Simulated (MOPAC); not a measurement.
# CH8Ge2 (SMILES [CH3][GeH2][GeH3]): PM7

What is the adiabatic ionisation energy of CH8Ge2 at PM7? 

The calculation is run with MOPAC 23.2.5.

4 further runs of the same task are left out: 4 set aside as unsound or not needed.

## (1) The system as given

CH8Ge2: 11 atoms, total charge 0, spin state singlet. SMILES: `[CH3][GeH2][GeH3]`. All atoms were displaced at random from a relaxed shape. The run starts from this shape.

Bond lengths: C1–Ge2 1.941 Å, Ge2–Ge3 2.410 Å, C1–H4 1.121 Å, C1–H5 1.090 Å, C1–H6 1.092 Å, Ge2–H7 1.551 Å, Ge2–H8 1.532 Å, Ge3–H9 1.533 Å, Ge3–H10 1.525 Å, Ge3–H11 1.551 Å. Some angles: C1–Ge2–Ge3 111.2°, C1–Ge2–H7 111.1°, C1–Ge2–H8 109.6°, Ge3–Ge2–H7 108.8°, Ge3–Ge2–H8 110.6°, Ge2–C1–H4 110.1°, Ge2–C1–H5 111.3°, Ge2–C1–H6 110.7°, Ge2–Ge3–H9 110.1°, Ge2–Ge3–H10 111.1°.

## (2) A geometry optimisation at PM7

The input, ch8ge2.mop:

```
PM7 GRADIENTS GNORM=0.01 DISP BONDS CYCLES=300 THREADS=1 AUX(PRECISION=6)
CH8Ge2

C     -1.146818     1.276732    -0.513212
Ge    -0.371517    -0.498921    -0.634576
Ge     1.374957    -0.801770     0.997750
H     -0.357665     2.053780    -0.685065
H     -1.564635     1.460578     0.476973
H     -1.916597     1.415622    -1.275629
H      0.215457    -0.755507    -2.047231
H     -1.468830    -1.551503    -0.450540
H      0.813032    -0.616711     2.411725
H      2.502484     0.203487     0.787394
H      1.992314    -2.223400     0.929344
```

On the command line:

```console
$ mopac ch8ge2.mop
```

ch8ge2.out:

```text
MOPAC v23.2.5
PM7 CALCULATION RESULTS
[...]
 *  GNORM      - EXIT WHEN GRADIENT NORM DROPS BELOW 0.010
[...]
           Empirical Formula: C H8 Ge2  =    11 atoms
      MOLECULAR POINT GROUP   :   Cs
[...]
 CYCLE:     1 TIME:   0.000 TIME LEFT:  2.00D  GRAD.:    36.545 HEAT:  25.09199
[...]
 CYCLE:    38 TIME:   0.000 TIME LEFT:  2.00D  GRAD.:     0.010 HEAT:  23.95569
[...]
     SCF FIELD WAS ACHIEVED
[...]
                              SUM =         23.95569 KCAL/MOL = FINAL HEAT OF FORMATION
          TOTAL ENERGY            =       -405.62716 EV
          ELECTRONIC ENERGY       =      -1237.33283 EV
          CORE-CORE REPULSION     =        831.70567 EV
          COSMO AREA              =        135.23 SQUARE ANGSTROMS
          COSMO VOLUME            =        129.95 CUBIC ANGSTROMS
          GRADIENT NORM           =          0.00982          =       0.00296 PER ATOM
          IONIZATION POTENTIAL    =         10.079093 EV
          HOMO LUMO ENERGIES (EV) =        -10.079 -1.868
          NO. OF FILLED LEVELS    =         10
          MOLECULAR WEIGHT        =        165.2542         POINT GROUP:  Cs
[...]
                             CARTESIAN COORDINATES
   1    C       -1.113477483     1.265796353    -0.500976798
   2   Ge       -0.381575184    -0.511049552    -0.656886452
   3   Ge        1.377926990    -0.795142728     1.010489717
   4    H       -0.336887923     2.012947427    -0.659975116
   5    H       -1.538527542     1.417179177     0.490468046
   6    H       -1.899168637     1.422333755    -1.240495099
   7    H        0.207136416    -0.702595028    -2.047227631
   8    H       -1.476490738    -1.539616401    -0.413168609
   9    H        0.783523942    -0.577944917     2.391796611
  10    H        2.466512423     0.233521179     0.754988525
  11    H        1.954522027    -2.195041732     0.909569620
           Empirical Formula: C H8 Ge2  =    11 atoms
[...]
              NET ATOMIC CHARGES AND DIPOLE CONTRIBUTIONS
  ATOM NO.   TYPE          CHARGE      No. of ELECS.   s-Pop       p-Pop
    1          C          -0.594882        4.5949     1.03894     3.55594
    2         Ge          -0.201664        4.2017     0.96518     3.23648
    3         Ge          -0.292026        4.2920     0.95272     3.33931
    4          H           0.177691        0.8223     0.82231
    5          H           0.177665        0.8223     0.82234
    6          H           0.177943        0.8221     0.82206
    7          H           0.124532        0.8755     0.87547
    8          H           0.124521        0.8755     0.87548
    9          H           0.104204        0.8958     0.89580
   10          H           0.104123        0.8959     0.89588
   11          H           0.097893        0.9021     0.90211
 DIPOLE           X         Y         Z       TOTAL
 POINT-CHG.     0.180    -0.409    -0.024     0.448
 HYBRID        -0.103     0.204    -0.002     0.229
 SUM            0.077    -0.205    -0.025     0.221
[...]
 * JOB ENDED NORMALLY *
[...]
```

Wall time 0.12 s (1 thread of Arm Neoverse N1, shared host).

The path in brief:

```
step  energy from the first frame kept (eV)  largest force (eV/Å)
   0                                 0.0000                0.7875
   2                                -0.0399                0.1366
   4                                -0.0446                0.1980
   6                                -0.0473                0.0894
   8                                -0.0479                0.0347
  10                                -0.0484                0.0199
  12                                -0.0486                0.0156
  14                                -0.0487                0.0146
  16                                -0.0489                0.0248
  18                                -0.0491                0.0153
  20                                -0.0492                0.0073
  22                                -0.0492                0.0102
  24                                -0.0493                0.0040
  26                                -0.0493                0.0024
  28                                -0.0493                0.0011
  30                                -0.0493                0.0005
  32                                -0.0493                0.0003
  34                                -0.0493                0.0003
  36                                -0.0493                0.0002
  37                                -0.0493                0.0002
```

After the run. Bond lengths: C1–Ge2 1.928 Å, Ge2–Ge3 2.441 Å, C1–H4 1.089 Å, C1–H5 1.089 Å, C1–H6 1.090 Å, Ge2–H7 1.522 Å, Ge2–H8 1.522 Å, Ge3–H9 1.519 Å, Ge3–H10 1.519 Å, Ge3–H11 1.517 Å. Some angles: C1–Ge2–Ge3 109.0°, C1–Ge2–H7 109.7°, C1–Ge2–H8 109.7°, Ge3–Ge2–H7 109.3°, Ge3–Ge2–H8 109.3°, Ge2–C1–H4 110.5°, Ge2–C1–H5 110.5°, Ge2–C1–H6 110.6°, Ge2–Ge3–H9 108.8°, Ge2–Ge3–H10 108.8°.

## (3) The doublet cation: a structure relaxation at PM7

The input, job.mop:

```
PM7 CYCLES=300 DISP GNORM=0.05 UHF DOUBLET CHARGE=1 AUX(PRECISION=9) THREADS=1
CH8Ge2 charge 1

C     -1.113477 +1     1.265796 +1    -0.500977 +1
Ge    -0.381575 +1    -0.511050 +1    -0.656886 +1
Ge     1.377927 +1    -0.795143 +1     1.010490 +1
H     -0.336888 +1     2.012947 +1    -0.659975 +1
H     -1.538528 +1     1.417179 +1     0.490468 +1
H     -1.899169 +1     1.422334 +1    -1.240495 +1
H      0.207136 +1    -0.702595 +1    -2.047228 +1
H     -1.476491 +1    -1.539616 +1    -0.413169 +1
H      0.783524 +1    -0.577945 +1     2.391797 +1
H      2.466512 +1     0.233521 +1     0.754989 +1
H      1.954522 +1    -2.195042 +1     0.909570 +1
```

On the command line:

```console
$ mopac job.mop
```

job.out, shortened:

```text
MOPAC v23.2.5
PM7 CALCULATION RESULTS
[...]
 *  GNORM      - EXIT WHEN GRADIENT NORM DROPS BELOW 0.050
[...]
           Empirical Formula: C H8 Ge2  =    11 atoms
      MOLECULAR POINT GROUP   :   Cs
[...]
 CYCLE:     1 TIME:   0.008 TIME LEFT:  2.00D  GRAD.:    99.128 HEAT:  251.8034
[...]
 CYCLE:    85 TIME:   0.000 TIME LEFT:  2.00D  GRAD.:     0.049 HEAT:  229.5526
[...]
     SCF FIELD WAS ACHIEVED
[...]
                              SUM =        229.55259 KCAL/MOL = FINAL HEAT OF FORMATION
          TOTAL ENERGY            =       -396.71435 EV
          ELECTRONIC ENERGY       =      -1271.32022 EV
          CORE-CORE REPULSION     =        874.60587 EV
          COSMO AREA              =        132.63 SQUARE ANGSTROMS
          COSMO VOLUME            =        129.61 CUBIC ANGSTROMS
          GRADIENT NORM           =          0.04861          =       0.01466 PER ATOM
          IONIZATION POTENTIAL    =         12.830765 EV
          ALPHA SOMO LUMO (EV)    =        -12.831 -6.684
          BETA  SOMO LUMO (EV)    =        -16.160 -6.727
          NO. OF ALPHA ELECTRONS  =         10
          NO. OF BETA  ELECTRONS  =          9
          MOLECULAR WEIGHT        =        165.2542         POINT GROUP:  Cs
[...]
                             CARTESIAN COORDINATES
[...]
              NET ATOMIC CHARGES AND DIPOLE CONTRIBUTIONS
  ATOM NO.   TYPE          CHARGE      No. of ELECS.   s-Pop       p-Pop
    1          C          -0.851641        4.8516     1.02957     3.82208
    2         Ge           0.058995        3.9410     1.01579     2.92522
    3         Ge           0.290659        3.7093     1.10566     2.60369
    4          H           0.259524        0.7405     0.74048
    5          H           0.259028        0.7410     0.74097
    6          H           0.316531        0.6835     0.68347
    7          H           0.132045        0.8680     0.86796
    8          H           0.132326        0.8677     0.86767
    9          H           0.129120        0.8709     0.87088
   10          H           0.128845        0.8712     0.87116
   11          H           0.144569        0.8554     0.85543
 DIPOLE           X         Y         Z       TOTAL
 POINT-CHG.     1.331     0.652     1.734     2.281
 HYBRID        -0.589     1.291     0.075     1.421
 SUM            0.742     1.943     1.808     2.756
[...]
                    (S**2)  =    0.755850
[...]
 * JOB ENDED NORMALLY *
[...]
```

Wall time 0.34 s (1 thread of Arm Neoverse N1, shared host).

Steps, from the record of the run:

```
step  energy from the first frame kept (eV)  largest force (eV/Å)
   0                                 0.0000                2.9341
   4                                -0.5422                0.3028
   8                                -0.5960                0.2727
  12                                -0.6187                0.0964
  16                                -0.6217                0.0296
  20                                -0.6226                0.0415
  24                                -0.6249                0.0699
  28                                -0.6269                0.0343
  32                                -0.6292                0.0473
  36                                -0.6354                0.1268
  40                                -0.6700                0.2720
  44                                -0.7441                0.3089
  48                                -0.7964                0.2968
  52                                -0.9491                0.3128
  56                                -0.9583                0.1272
  60                                -0.9617                0.0565
  64                                -0.9629                0.0282
  68                                -0.9640                0.0224
  72                                -0.9645                0.0224
  76                                -0.9649                0.0032
  80                                -0.9648                0.0220
  84                                -0.9649                0.0011
```

After the run. Bond lengths: C1–Ge2 1.937 Å, C1–Ge3 2.216 Å, C1–H4 1.121 Å, C1–H5 1.121 Å, C1–H6 1.144 Å, Ge2–H7 1.480 Å, Ge2–H8 1.480 Å, Ge3–H9 1.506 Å, Ge3–H10 1.506 Å, Ge3–H11 1.526 Å. Some angles: Ge2–C1–Ge3 89.7°, C1–Ge2–H7 118.2°, C1–Ge2–H8 118.2°, Ge2–C1–H4 121.8°, Ge2–C1–H5 121.4°, Ge2–C1–H6 92.9°, Ge3–C1–H4 85.1°, Ge3–C1–H5 85.4°, Ge3–C1–H6 177.4°, C1–Ge3–H9 102.1°.

## (4) What came out

Level: PM7.

```
                                                               quantity           value
                                    run 1, PM7: total energy at the end    -14.90652 Eh
                                              run 1, PM7: dipole moment          0.22 D
                                                run 1, PM7: HOMO energy       -10.08 eV
                                                run 1, PM7: LUMO energy        -1.87 eV
                                              run 1, PM7: HOMO–LUMO gap         8.21 eV
                                          run 1, PM7: dispersion energy    -1.17 kJ/mol
                                          run 1, PM7: heat of formation   24.0 kcal/mol
                                doublet cation: total energy at the end    -14.57898 Eh
                             doublet cation: HOMO energy (over α and β)       -12.83 eV
                             doublet cation: LUMO energy (over α and β)        -6.73 eV
                                      doublet cation: dispersion energy    -0.91 kJ/mol
                                      doublet cation: heat of formation  229.6 kcal/mol
                                                   doublet cation: ⟨S²⟩           0.756
adiabatic ionisation energy (to the doublet cation, no zero-point term)        8.916 eV
```

The adiabatic ionisation energy (to the doublet cation, no zero-point term) is 8.92 eV (206 kcal/mol). The second species lost a bond as it relaxed, so this leads to another structure. The optimisation (run 1, PM7) took 37 steps and changed the energy by -0.049 eV. The optimisation (doublet cation) took 84 steps and changed the energy by -0.965 eV.
